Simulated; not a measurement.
**AcSb (WC type): response to moved atoms and strain**

How does AcSb (WC type) push back when it is distorted? Each run changes the relaxed cell in one way. This structure was made by substitution into a known type, so it needn't be the compound's stable form.

Method: DFT r²SCAN, scalar-relativistic, plane waves, PAW.

## Step 1: The starting structure

The structure is hexagonal, space group P-6m2 (No. 187). Conventional cell: a = 4.643 Å, b = 4.643 Å, c = 4.265 Å, α = 90.00°, β = 90.00°, γ = 120.00°. Around Ac (site symmetry -6m2) lie 6 Sb at 3.43 Å. Sb (site symmetry -6m2) is surrounded by 6 Ac at 3.43 Å.

Structure file:

```cif
data_structure
_symmetry_space_group_name_H-M 'P 1'
_symmetry_Int_Tables_number 1
_cell_length_a 4.6427
_cell_length_b 4.6427
_cell_length_c 4.2650
_cell_angle_alpha 90.000
_cell_angle_beta 90.000
_cell_angle_gamma 120.000
_cell_volume 79.62
loop_
_atom_site_label
_atom_site_type_symbol
_atom_site_fract_x
_atom_site_fract_y
_atom_site_fract_z
_atom_site_occupancy
Ac1 Ac 0.00000 0.00000 0.00000 1
Sb1 Sb 0.66667 0.33333 0.50000 1
```

This cell comes from an earlier session at r²SCAN: 39.808 Å³/atom at 0.03 GPa, on a 8×8×8 mesh.

The changes: atom 2 (Sb) moved 0.05 Å along y; strain e6 = +0.01, atoms carried along; all atoms moved at random (σ = 0.03 Å), cell strained at random (1 %).

## Step 2: Atom 2 (Sb) moved 0.05 Å along y

input.yaml

```yaml
crystal:
  lattice:
    - [4.6427335209, -1.0e-10, 0.0]
    - [-2.3213667603, 4.0207251721, 0.0]
    - [0.0, 0.0, 4.2650365203]
  atoms:
    - { symbol: Ac, position: [0.0, 0.0, 0.0] }
    - { symbol: Sb, position: [0.6728844505, 0.345768901, 0.5] }
basis:
  ecutwfc: 600
  ecutrho_ratio: 5
kpoints:
  mp_grid: { grid: [8, 8, 8] }
hamiltonian:
  xc: r2scan
scf:
  occupations: { method: gaussian, width: 0.05 }
output:
  forces: true
  stress: true
  eigenvalues: true
```

Log:

```text
Warning: RAYON_NUM_THREADS=2 ignored (pool sized by the plan → 2); use --threads N
Engine: dft, x86_64-unknown-linux-gnu
Pseudopotentials: kind: paw
Pseudopotential: Ac, paw, valence charge 21, recommended cutoff 590 eV (normal), Ac.paw
Pseudopotential: Sb, paw, valence charge 15, recommended cutoff 500 eV (meta_gga), Sb.paw
Functional definition: r2SCAN
  parameter k0 = 0.174
  parameter k1 = 0.065
  parameter a1 = 4.9479
  exchange = r2scan_x(k0 = k0, k1 = k1, a1 = a1)
  correlation = r2scan_c
Crystal: 2 atoms, lattice volume = 79.616 Å³
Basis set: ecut = 600 eV, 2657 PW (Γ), exchange–correlation on 180×180×160 points (64 copies of the dense FFT grid, shifted against one another)
Bands: 22, of which v1, the nominal top of the filled ones, is band 18 counted from 1 (17 counted from 0)
Symmetry: 4 space group operations
Space group: Amm2 (ITA 38), of the structure as read, at distance tolerance 4.3e-5 Å
k-points: 105 of 512 (time reversal used)
Non-local potential: Ac, projectors of the file, l = 0: 3, l = 1: 3, l = 2: 3, l = 3: 3
Non-local potential: Sb, projectors of the file, l = 0: 2, l = 1: 2, l = 2: 2, l = 3: 2
PAW form: soft (Blöchl's): semilocal exchange-correlation on the pseudo side does not see the compensation charge
PAW frozen core: Ac, regenerated for the run's functional (the file was generated under x = pbe(κ = 0.804, μ = 0.2195149727645171), c = pbe(β = 0.06672455060314922))
PAW frozen core: Sb, regenerated for the run's functional (the file was generated under x = pbe(κ = 0.804, μ = 0.2195149727645171), c = pbe(β = 0.06672455060314922))
PAW one-centre angular grid: Ac, 590 points (default); XC on 224 Gauss nodes
PAW one-centre angular grid: Sb, 590 points (default); XC on 160 Gauss nodes
Initial density: superposition of atomic densities (chi_scale 0.1, normalization cell, long waves kept (reshape's long-wave potential 0.00 eV rms))
Initial wavefunctions: pseudopotential atomic-orbital guess
Functional: x = r2scan, c = r2scan; τ floored in thin density (d = 2e-4 eV/Å³)
SCF iter   1: F=—  HF=-22544.597410 eV  |F-HF|=—  |Δ(HF+E_count)|=         —  Δρ=3.42e-2  dr2=1.43e0  dr2_τ=6.16e-3  ethr=3.10e-3  ⟨swp⟩=12.3  Hψ=16070  notcnv=0
preconditioner: auto → Kerker (q_TF=auto, 2.390 Å⁻¹)  [metal: Δε(μ)=0.018 eV  Ē_g=5.737 eV  σ=0.050 eV  W_gap=0.20  n_scr=20 (ndim 8)  ℏωp=11.8 eV  f_vac=0.000  D(μ)=0.58/eV (n_scr^D=0)]
SCF iter   2: F=—  HF=-22544.377886 eV  |F-HF|=—  |Δ(HF+E_count)|=   2.20e-1  Δρ=1.91e-2  dr2=4.55e-1  dr2_τ=3.57e-3  ethr=3.10e-3  ⟨swp⟩=3.2  Hψ=5231  notcnv=0
preconditioner: auto → Resta (q_TF=auto, 2.390 Å⁻¹)  ε∞=4.9  [insulator: Δε(μ)=0.097 eV  Ē_g=5.996 eV  σ=0.050 eV  W_gap=0.82  n_scr=20 (ndim 8)  ℏωp=11.8 eV  f_vac=0.000  D(μ)=0.10/eV (n_scr^D=0)  ε∞_Penn≈4.9]
SCF iter   3: F=—  HF=-22544.379289 eV  |F-HF|=—  |Δ(HF+E_count)|=   1.40e-3  Δρ=5.81e-3  dr2=5.20e-2  dr2_τ=3.53e-4  ethr=1.26e-3  ⟨swp⟩=4.8  Hψ=4735  notcnv=0
SCF iter   4: F=—  HF=-22544.389994 eV  |F-HF|=—  |Δ(HF+E_count)|=   1.07e-2  Δρ=1.47e-3  dr2=3.20e-3  dr2_τ=4.55e-5  ethr=1.45e-4  ⟨swp⟩=4.0  Hψ=4225  notcnv=0
SCF iter   5: F=—  HF=-22544.390744 eV  |F-HF|=—  |Δ(HF+E_count)|=   7.50e-4  Δρ=4.25e-4  dr2=1.39e-4  dr2_τ=3.78e-6  ethr=8.89e-6  ⟨swp⟩=2.4  Hψ=3671  notcnv=0
SCF iter   6: F=—  HF=-22544.390827 eV  |F-HF|=—  |Δ(HF+E_count)|=   8.38e-5  Δρ=9.81e-5  dr2=9.48e-6  dr2_τ=1.95e-7  ethr=3.86e-7  ⟨swp⟩=2.0  Hψ=3559  notcnv=0
SCF iter   7: F=—  HF=-22544.390836 eV  |F-HF|=—  |Δ(HF+E_count)|=   8.62e-6  Δρ=1.40e-5  dr2=1.80e-7  dr2_τ=3.80e-9  ethr=2.63e-8  ⟨swp⟩=2.0  Hψ=3021  notcnv=0
SCF iter   8: F=-22544.390836 eV  HF=-22544.390836 eV  |F-HF|=1.07e-9  |Δ(HF+E_count)|=   2.32e-7  Δρ=3.52e-6  dr2=1.29e-8  dr2_τ=5.79e-10  ethr=2.78e-10  ⟨swp⟩=9.7  Hψ=14305  notcnv=0
SCF 1 converged in 8 iterations: F = -22544.390836 eV  dr2 = 1.29e-8
SCF converged after 8 iterations
Free energy (F): -22544.390836 eV
Harris-Foulkes:  -22544.390836 eV  (|F-HF|=1.07e-9)
Internal energy: -22544.390637 eV  (E = F + TS)
E sigma→0 (E₀):  -22544.390737 eV
Entropy (-TS):   -0.000199 eV (-0.100 meV/atom)
Fermi energy:    10.469670 eV
--- Per-component energies (eV) ---
  E_band       = -870.400261
  E_kinetic    = 601.679802
  E_local      = -5231.439533  (includes V_loc(G=0)·N_el)
  E_nonlocal   = 991.759664
  E_hartree    = 2024.508088
  E_xc         = -731.391109
  E_vxc        = -352.243357  (∫ρ·V_xc dr)
  E_paw        = -16276.766237  (= ΣΔE_a)
  E_vpaw       = -951.752160  (= ΣTr[D̂ρ^β])
  E_aug_tail   = 0.000668  (compensation charges beyond the density's cutoff)
  E_vtau       = 22.580718  (kinetic-family band-sum trace: ∫τ·v_τ [+ j·A + Jᵃ·Aᵃ] dr)
  E_ewald      = -3923.573012
  E_core_change = 0.831033  (= ΣΔE_core)
  E_smearing   = -0.000199  (= −TS)
  E_closure    = -0.000000  (closes the sum)
  Σ components = -22544.390836   (vs F -22544.390836, Δ=0.00e0)
--- Forces (eV/Å), atoms counted from 1 ---
  atom   1  Ac     0.00000000     0.15641736     0.00000000
  atom   2  Sb    -0.00000000    -0.15647081     0.00000000
  max |Σ_I F_I| component: 5.34e-5 eV/Å
--- Stress (GPa, compression-positive) ---
       -0.294153       0.000000       0.000000
        0.000000       0.291623       0.000000
        0.000000       0.000000       0.155746
  P = ⅓ Tr σ = 0.0511 GPa (0.511 kbar)
--- Band table (eV; the first three rows and the last of 105) ---
  k-point 0: bands = ["-66.0468", "-66.0461", "-66.0212", "-66.0139", "-66.0094", "-26.2233", "-17.9972", "-17.9950", "-17.9845", "-17.9779", "-17.9778", "-5.4746", "-5.4719", "-5.3374", "0.9343", "9.2596", "9.3067", "10.3786", "10.6259", "12.2305", "13.9575", "14.1378"]
  k-point 1: bands = ["-66.0468", "-66.0461", "-66.0212", "-66.0139", "-66.0094", "-26.2213", "-17.9976", "-17.9953", "-17.9836", "-17.9778", "-17.9777", "-5.4675", "-5.4641", "-5.4223", "1.1088", "9.3220", "9.3267", "9.3820", "11.2824", "12.5229", "13.0754", "13.2100"]
  k-point 2: bands = ["-66.0468", "-66.0461", "-66.0211", "-66.0139", "-66.0094", "-26.2161", "-17.9985", "-17.9962", "-17.9812", "-17.9776", "-17.9775", "-5.6161", "-5.4502", "-5.4446", "1.5566", "8.0248", "9.4579", "9.4943", "12.2526", "12.3681", "12.4565", "12.9877"]
  k-point 104: bands = ["-66.0468", "-66.0461", "-66.0211", "-66.0139", "-66.0094", "-26.2006", "-18.0002", "-17.9958", "-17.9771", "-17.9766", "-17.9756", "-5.7170", "-5.6571", "-5.5320", "1.9505", "7.7474", "7.8945", "9.6494", "11.4432", "13.8158", "14.1494", "14.8747"]
```

Wall time 65 s (2 threads of an x86-64 CPU, shared host); peak memory 0.9 GiB.

In short: volume 39.808 Å³/atom, pressure 0.05 GPa, mesh gap 0.10 eV.

Forces on the atoms, as numbers:

```tsv
atom	x (eV/Å)	y (eV/Å)	z (eV/Å)
Ac1	0.000	0.156	0.000
Sb2	0.000	-0.156	0.000
```

## Step 3: Strain e6 = +0.01, atoms carried along

input.yaml

```yaml
crystal:
  lattice:
    - [4.6427335209, 0.0232136675, 0.0]
    - [-2.3012631345, 4.0091183383, 0.0]
    - [0.0, 0.0, 4.2650365203]
  atoms:
    - { symbol: Ac, position: [0.0, 0.0, 0.0] }
    - { symbol: Sb, position: [0.6666666667, 0.3333333333, 0.5] }
basis:
  ecutwfc: 600
  ecutrho_ratio: 5
kpoints:
  mp_grid: { grid: [8, 8, 8] }
hamiltonian:
  xc: r2scan
scf:
  occupations: { method: gaussian, width: 0.05 }
output:
  forces: true
  stress: true
  eigenvalues: true
```

Log:

```text
Warning: RAYON_NUM_THREADS=2 ignored (pool sized by the plan → 2); use --threads N
[... 10 set-up lines as earlier in the session ...]
Crystal: 2 atoms, lattice volume = 79.614 Å³
Basis set: ecut = 600 eV, 2683 PW (Γ), exchange–correlation on 180×180×160 points (64 copies of the dense FFT grid, shifted against one another)
Bands: 22, of which v1, the nominal top of the filled ones, is band 18 counted from 1 (17 counted from 0)
Symmetry: 2 space group operations
Space group: Pm (ITA 6), of the structure as read, at distance tolerance 4.3e-5 Å
k-points: 170 of 512 (time reversal used)
[... 10 set-up lines as earlier in the session ...]
SCF iter   1: F=—  HF=-22544.599784 eV  |F-HF|=—  |Δ(HF+E_count)|=         —  Δρ=3.42e-2  dr2=1.43e0  dr2_τ=6.13e-3  ethr=3.10e-3  ⟨swp⟩=12.3  Hψ=26049  notcnv=0
preconditioner: auto → Resta (q_TF=auto, 2.390 Å⁻¹)  ε∞=5.2  [insulator: Δε(μ)=0.061 eV  Ē_g=5.737 eV  σ=0.050 eV  W_gap=0.55  n_scr=20 (ndim 8)  ℏωp=11.8 eV  f_vac=0.000  D(μ)=0.52/eV (n_scr^D=0)  ε∞_Penn≈5.2]
SCF iter   2: F=—  HF=-22544.349396 eV  |F-HF|=—  |Δ(HF+E_count)|=   2.50e-1  Δρ=1.69e-2  dr2=3.26e-1  dr2_τ=3.44e-3  ethr=3.10e-3  ⟨swp⟩=3.2  Hψ=8523  notcnv=0
SCF iter   3: F=—  HF=-22544.380314 eV  |F-HF|=—  |Δ(HF+E_count)|=   3.09e-2  Δρ=6.52e-3  dr2=5.95e-2  dr2_τ=5.16e-4  ethr=9.05e-4  ⟨swp⟩=4.8  Hψ=7724  notcnv=0  defer=1
SCF iter   4: F=—  HF=-22544.393251 eV  |F-HF|=—  |Δ(HF+E_count)|=   1.29e-2  Δρ=1.34e-3  dr2=2.37e-3  dr2_τ=5.46e-5  ethr=1.65e-4  ⟨swp⟩=3.2  Hψ=5613  notcnv=0
SCF iter   5: F=—  HF=-22544.394011 eV  |F-HF|=—  |Δ(HF+E_count)|=   7.60e-4  Δρ=4.30e-4  dr2=1.68e-4  dr2_τ=4.30e-6  ethr=6.58e-6  ⟨swp⟩=2.5  Hψ=6245  notcnv=0
SCF iter   6: F=—  HF=-22544.394106 eV  |F-HF|=—  |Δ(HF+E_count)|=   9.45e-5  Δρ=9.84e-5  dr2=8.26e-6  dr2_τ=1.31e-7  ethr=4.65e-7  ⟨swp⟩=2.0  Hψ=4859  notcnv=0
SCF iter   7: F=—  HF=-22544.394114 eV  |F-HF|=—  |Δ(HF+E_count)|=   8.43e-6  Δρ=1.85e-5  dr2=2.58e-7  dr2_τ=6.73e-9  ethr=2.29e-8  ⟨swp⟩=2.1  Hψ=5579  notcnv=0
SCF iter   8: F=-22544.394114 eV  HF=-22544.394114 eV  |F-HF|=6.73e-9  |Δ(HF+E_count)|=   3.92e-7  Δρ=4.00e-6  dr2=1.52e-8  dr2_τ=2.98e-10  ethr=2.78e-10  ⟨swp⟩=9.9  Hψ=23265  notcnv=0
SCF 1 converged in 8 iterations: F = -22544.394114 eV  dr2 = 1.52e-8
SCF converged after 8 iterations
Free energy (F): -22544.394114 eV
Harris-Foulkes:  -22544.394114 eV  (|F-HF|=6.73e-9)
Internal energy: -22544.393908 eV  (E = F + TS)
E sigma→0 (E₀):  -22544.394011 eV
Entropy (-TS):   -0.000206 eV (-0.103 meV/atom)
Fermi energy:    10.469669 eV
--- Per-component energies (eV) ---
  E_band       = -870.385236
  E_kinetic    = 601.666901
  E_local      = -5230.913989  (includes V_loc(G=0)·N_el)
  E_nonlocal   = 991.758088
  E_hartree    = 2024.259208
  E_xc         = -731.387630
  E_vxc        = -352.237601  (∫ρ·V_xc dr)
  E_paw        = -16276.767384  (= ΣΔE_a)
  E_vpaw       = -951.754665  (= ΣTr[D̂ρ^β])
  E_aug_tail   = 0.000664  (compensation charges beyond the density's cutoff)
  E_vtau       = 22.579933  (kinetic-family band-sum trace: ∫τ·v_τ [+ j·A + Jᵃ·Aᵃ] dr)
  E_ewald      = -3923.840799
  E_core_change = 0.831033  (= ΣΔE_core)
  E_smearing   = -0.000206  (= −TS)
  E_closure    = -0.000000  (closes the sum)
  Σ components = -22544.394114   (vs F -22544.394114, Δ=0.00e0)
--- Forces (eV/Å), atoms counted from 1 ---
  atom   1  Ac     0.02939631    -0.00042301     0.00000000
  atom   2  Sb    -0.02939075     0.00042192     0.00000000
  max |Σ_I F_I| component: 5.56e-6 eV/Å
--- Stress (GPa, compression-positive) ---
       -0.012220      -0.228019       0.000000
       -0.228019      -0.008369       0.000000
        0.000000       0.000000       0.109220
  P = ⅓ Tr σ = 0.0295 GPa (0.295 kbar)
--- Band table (eV; the first three rows and the last of 170) ---
  k-point 0: bands = ["-66.0471", "-66.0470", "-66.0220", "-66.0126", "-66.0121", "-26.2237", "-17.9949", "-17.9944", "-17.9832", "-17.9764", "-17.9762", "-5.4741", "-5.4719", "-5.3373", "0.9352", "9.2514", "9.3153", "10.3780", "10.6279", "12.2339", "14.0232", "14.0718"]
  k-point 1: bands = ["-66.0471", "-66.0470", "-66.0220", "-66.0126", "-66.0121", "-26.2216", "-17.9953", "-17.9948", "-17.9822", "-17.9763", "-17.9761", "-5.4666", "-5.4644", "-5.4223", "1.1096", "9.3097", "9.3490", "9.3728", "11.2842", "12.5286", "13.1187", "13.1628"]
  k-point 2: bands = ["-66.0471", "-66.0470", "-66.0220", "-66.0126", "-66.0121", "-26.2164", "-17.9961", "-17.9957", "-17.9799", "-17.9761", "-17.9759", "-5.6157", "-5.4484", "-5.4461", "1.5572", "8.0256", "9.4516", "9.5021", "12.2553", "12.3824", "12.4407", "12.9884"]
  k-point 169: bands = ["-66.0471", "-66.0469", "-66.0220", "-66.0126", "-66.0121", "-26.2007", "-17.9979", "-17.9952", "-17.9773", "-17.9743", "-17.9732", "-5.7115", "-5.7105", "-5.4836", "1.9199", "7.7944", "8.5000", "8.6675", "11.7801", "13.8597", "14.7064", "15.0191"]
```

Wall time 98 s (2 threads of an x86-64 CPU, shared host); peak memory 1 GiB.

Read off: volume 39.807 Å³/atom, pressure 0.03 GPa, gap on the mesh 0.11 eV.

Forces on the atoms, as numbers:

```tsv
atom	x (eV/Å)	y (eV/Å)	z (eV/Å)
Ac1	0.029	0.000	0.000
Sb2	-0.029	0.000	0.000
```

## Step 4: All atoms moved at random (σ = 0.03 Å), cell strained at random (1 %)

input.yaml

```yaml
crystal:
  lattice:
    - [4.678083533, -0.0792524513, -0.0645936596]
    - [-2.4076764024, 4.1266941925, 0.0256455846]
    - [-0.0593388175, -0.0070553949, 4.2022516491]
  atoms:
    - { symbol: Ac, position: [0.0018775246, -0.0009101183, 0.0047691938] }
    - { symbol: Sb, position: [0.6647891421, 0.3342434516, 0.4952308062] }
basis:
  ecutwfc: 600
  ecutrho_ratio: 5
kpoints:
  mp_grid: { grid: [8, 8, 8] }
hamiltonian:
  xc: r2scan
scf:
  occupations: { method: gaussian, width: 0.05 }
output:
  forces: true
  stress: true
  eigenvalues: true
```

Log:

```text
Warning: RAYON_NUM_THREADS=2 ignored (pool sized by the plan → 2); use --threads N
[... 10 set-up lines as earlier in the session ...]
Crystal: 2 atoms, lattice volume = 80.307 Å³
Basis set: ecut = 600 eV, 2699 PW (Γ), exchange–correlation on 180×180×160 points (64 copies of the dense FFT grid, shifted against one another)
Bands: 22, of which v1, the nominal top of the filled ones, is band 18 counted from 1 (17 counted from 0)
Symmetry: 1 space group operations
Space group: P1 (ITA 1), of the structure as read, at distance tolerance 4.3e-5 Å
k-points: 260 of 512 (time reversal used)
[... 10 set-up lines as earlier in the session ...]
SCF iter   1: F=—  HF=-22544.591755 eV  |F-HF|=—  |Δ(HF+E_count)|=         —  Δρ=3.42e-2  dr2=1.48e0  dr2_τ=6.21e-3  ethr=3.10e-3  ⟨swp⟩=11.7  Hψ=40044  notcnv=0
preconditioner: auto → Kerker (q_TF=auto, 2.387 Å⁻¹)  [metal: Δε(μ)=0.024 eV  Ē_g=5.721 eV  σ=0.050 eV  W_gap=0.26  n_scr=20 (ndim 8)  ℏωp=11.7 eV  f_vac=0.000  D(μ)=0.47/eV (n_scr^D=0)]
SCF iter   2: F=—  HF=-22544.358905 eV  |F-HF|=—  |Δ(HF+E_count)|=   2.33e-1  Δρ=1.90e-2  dr2=4.62e-1  dr2_τ=3.55e-3  ethr=3.10e-3  ⟨swp⟩=3.1  Hψ=12988  notcnv=0
preconditioner: auto → Resta (q_TF=auto, 2.387 Å⁻¹)  ε∞=4.8  [insulator: Δε(μ)=0.092 eV  Ē_g=5.984 eV  σ=0.050 eV  W_gap=0.78  n_scr=20 (ndim 8)  ℏωp=11.7 eV  f_vac=0.000  D(μ)=0.15/eV (n_scr^D=0)  ε∞_Penn≈4.8]
SCF iter   3: F=—  HF=-22544.358735 eV  |F-HF|=—  |Δ(HF+E_count)|=   1.70e-4  Δρ=5.80e-3  dr2=5.29e-2  dr2_τ=3.89e-4  ethr=1.28e-3  ⟨swp⟩=5.0  Hψ=11825  notcnv=0  defer=1
SCF iter   4: F=—  HF=-22544.369857 eV  |F-HF|=—  |Δ(HF+E_count)|=   1.11e-2  Δρ=1.46e-3  dr2=3.45e-3  dr2_τ=3.76e-5  ethr=1.47e-4  ⟨swp⟩=4.3  Hψ=11017  notcnv=0  defer=1
SCF iter   5: F=—  HF=-22544.370571 eV  |F-HF|=—  |Δ(HF+E_count)|=   7.14e-4  Δρ=4.20e-4  dr2=1.27e-4  dr2_τ=3.66e-6  ethr=9.59e-6  ⟨swp⟩=2.9  Hψ=9732  notcnv=0
SCF iter   6: F=—  HF=-22544.370642 eV  |F-HF|=—  |Δ(HF+E_count)|=   7.08e-5  Δρ=1.01e-4  dr2=1.21e-5  dr2_τ=2.09e-7  ethr=3.52e-7  ⟨swp⟩=2.0  Hψ=9135  notcnv=0
SCF iter   7: F=—  HF=-22544.370651 eV  |F-HF|=—  |Δ(HF+E_count)|=   9.79e-6  Δρ=2.05e-5  dr2=2.79e-7  dr2_τ=2.30e-8  ethr=3.36e-8  ⟨swp⟩=2.4  Hψ=8597  notcnv=0
SCF iter   8: F=-22544.370652 eV  HF=-22544.370652 eV  |F-HF|=1.49e-8  |Δ(HF+E_count)|=   9.93e-8  Δρ=5.98e-6  dr2=2.62e-8  dr2_τ=2.26e-9  ethr=2.78e-10  ⟨swp⟩=9.8  Hψ=35090  notcnv=0
SCF 1 converged in 8 iterations: F = -22544.370652 eV  dr2 = 2.62e-8
SCF converged after 8 iterations
Free energy (F): -22544.370652 eV
Harris-Foulkes:  -22544.370652 eV  (|F-HF|=1.49e-8)
Internal energy: -22544.370542 eV  (E = F + TS)
E sigma→0 (E₀):  -22544.370597 eV
Entropy (-TS):   -0.000110 eV (-0.055 meV/atom)
Fermi energy:    10.402329 eV
--- Per-component energies (eV) ---
  E_band       = -874.883459
  E_kinetic    = 601.526282
  E_local      = -5262.438577  (includes V_loc(G=0)·N_el)
  E_nonlocal   = 991.728737
  E_hartree    = 2037.792004
  E_xc         = -731.313056
  E_vxc        = -352.150910  (∫ρ·V_xc dr)
  E_paw        = -16276.751848  (= ΣΔE_a)
  E_vpaw       = -951.720770  (= ΣTr[D̂ρ^β])
  E_aug_tail   = 0.000648  (compensation charges beyond the density's cutoff)
  E_vtau       = 22.587798  (kinetic-family band-sum trace: ∫τ·v_τ [+ j·A + Jᵃ·Aᵃ] dr)
  E_ewald      = -3905.745765
  E_core_change = 0.831033  (= ΣΔE_core)
  E_smearing   = -0.000110  (= −TS)
  E_closure    = 0.000000  (closes the sum)
  Σ components = -22544.370652   (vs F -22544.370652, Δ=0.00e0)
--- Forces (eV/Å), atoms counted from 1 ---
  atom   1  Ac    -0.18437622    -0.02326522    -0.07249507
  atom   2  Sb     0.18447155     0.02327869     0.07255124
  max |Σ_I F_I| component: 9.53e-5 eV/Å
--- Stress (GPa, compression-positive) ---
       -0.655808       0.911773       0.440218
        0.911773      -0.971429       0.091689
        0.440218       0.091689       1.304641
  P = ⅓ Tr σ = -0.1075 GPa (-1.075 kbar)
--- Band table (eV; the first three rows and the last of 260) ---
  k-point 0: bands = ["-66.1721", "-66.1717", "-66.1483", "-66.1411", "-66.1368", "-26.3480", "-18.1261", "-18.1256", "-18.1146", "-18.1096", "-18.1088", "-5.6092", "-5.6016", "-5.4417", "0.8249", "8.9516", "9.1764", "10.2696", "10.7022", "12.0272", "13.8593", "13.9555"]
  k-point 1: bands = ["-66.1721", "-66.1717", "-66.1483", "-66.1411", "-66.1368", "-26.3455", "-18.1265", "-18.1260", "-18.1136", "-18.1095", "-18.1086", "-5.6017", "-5.5936", "-5.5331", "1.0014", "9.0193", "9.2161", "9.3616", "11.1829", "12.3688", "12.9527", "13.0597"]
  k-point 2: bands = ["-66.1721", "-66.1717", "-66.1483", "-66.1411", "-66.1368", "-26.3393", "-18.1274", "-18.1270", "-18.1116", "-18.1091", "-18.1078", "-5.7474", "-5.5799", "-5.5704", "1.4535", "7.9956", "9.1911", "9.3390", "12.1454", "12.1931", "12.3490", "12.8554"]
  k-point 259: bands = ["-66.1721", "-66.1717", "-66.1482", "-66.1411", "-66.1368", "-26.3243", "-18.1291", "-18.1268", "-18.1095", "-18.1075", "-18.1046", "-5.8875", "-5.7961", "-5.5858", "1.8289", "7.6338", "8.4196", "8.5916", "11.6168", "13.7931", "14.4738", "14.8579"]
```

Wall time 2.7 min (2 threads of an x86-64 CPU, shared host); peak memory 1.2 GiB.

In short: volume 40.153 Å³/atom, pressure -0.11 GPa, gap on the mesh 0.11 eV.

Forces on the atoms, as numbers:

```tsv
atom	x (eV/Å)	y (eV/Å)	z (eV/Å)
Ac1	-0.184	-0.023	-0.072
Sb2	0.184	0.023	0.073
```

## Step 5: The distortions side by side

| change | change of free energy (meV/atom) | largest force (eV/Å) | largest change of stress (GPa) |
| --- | --- | --- | --- |
| atom 2 (Sb) moved 0.05 Å along y | 1.92 | 0.156 | 0.30 |
| strain e6 = +0.01, atoms carried along | 0.28 | 0.029 | 0.23 |
| all atoms moved at random (σ = 0.03 Å), cell strained at random (1 %) | 12.02 | 0.200 | 1.20 |

Moving atom 2 by 0.05 Å meets a restoring force of 0.156 eV/Å along the move, a force constant of about 3.1 eV/Å². The strain e6 = +0.01 changes that stress component by -0.23 GPa (compression positive), a ratio of 23 GPa; that is a secant over a finite strain with the atoms carried along, not the elastic constant. Not one of these changes lowers the energy. Spin–orbit coupling, which matters for such heavy elements, is left out.
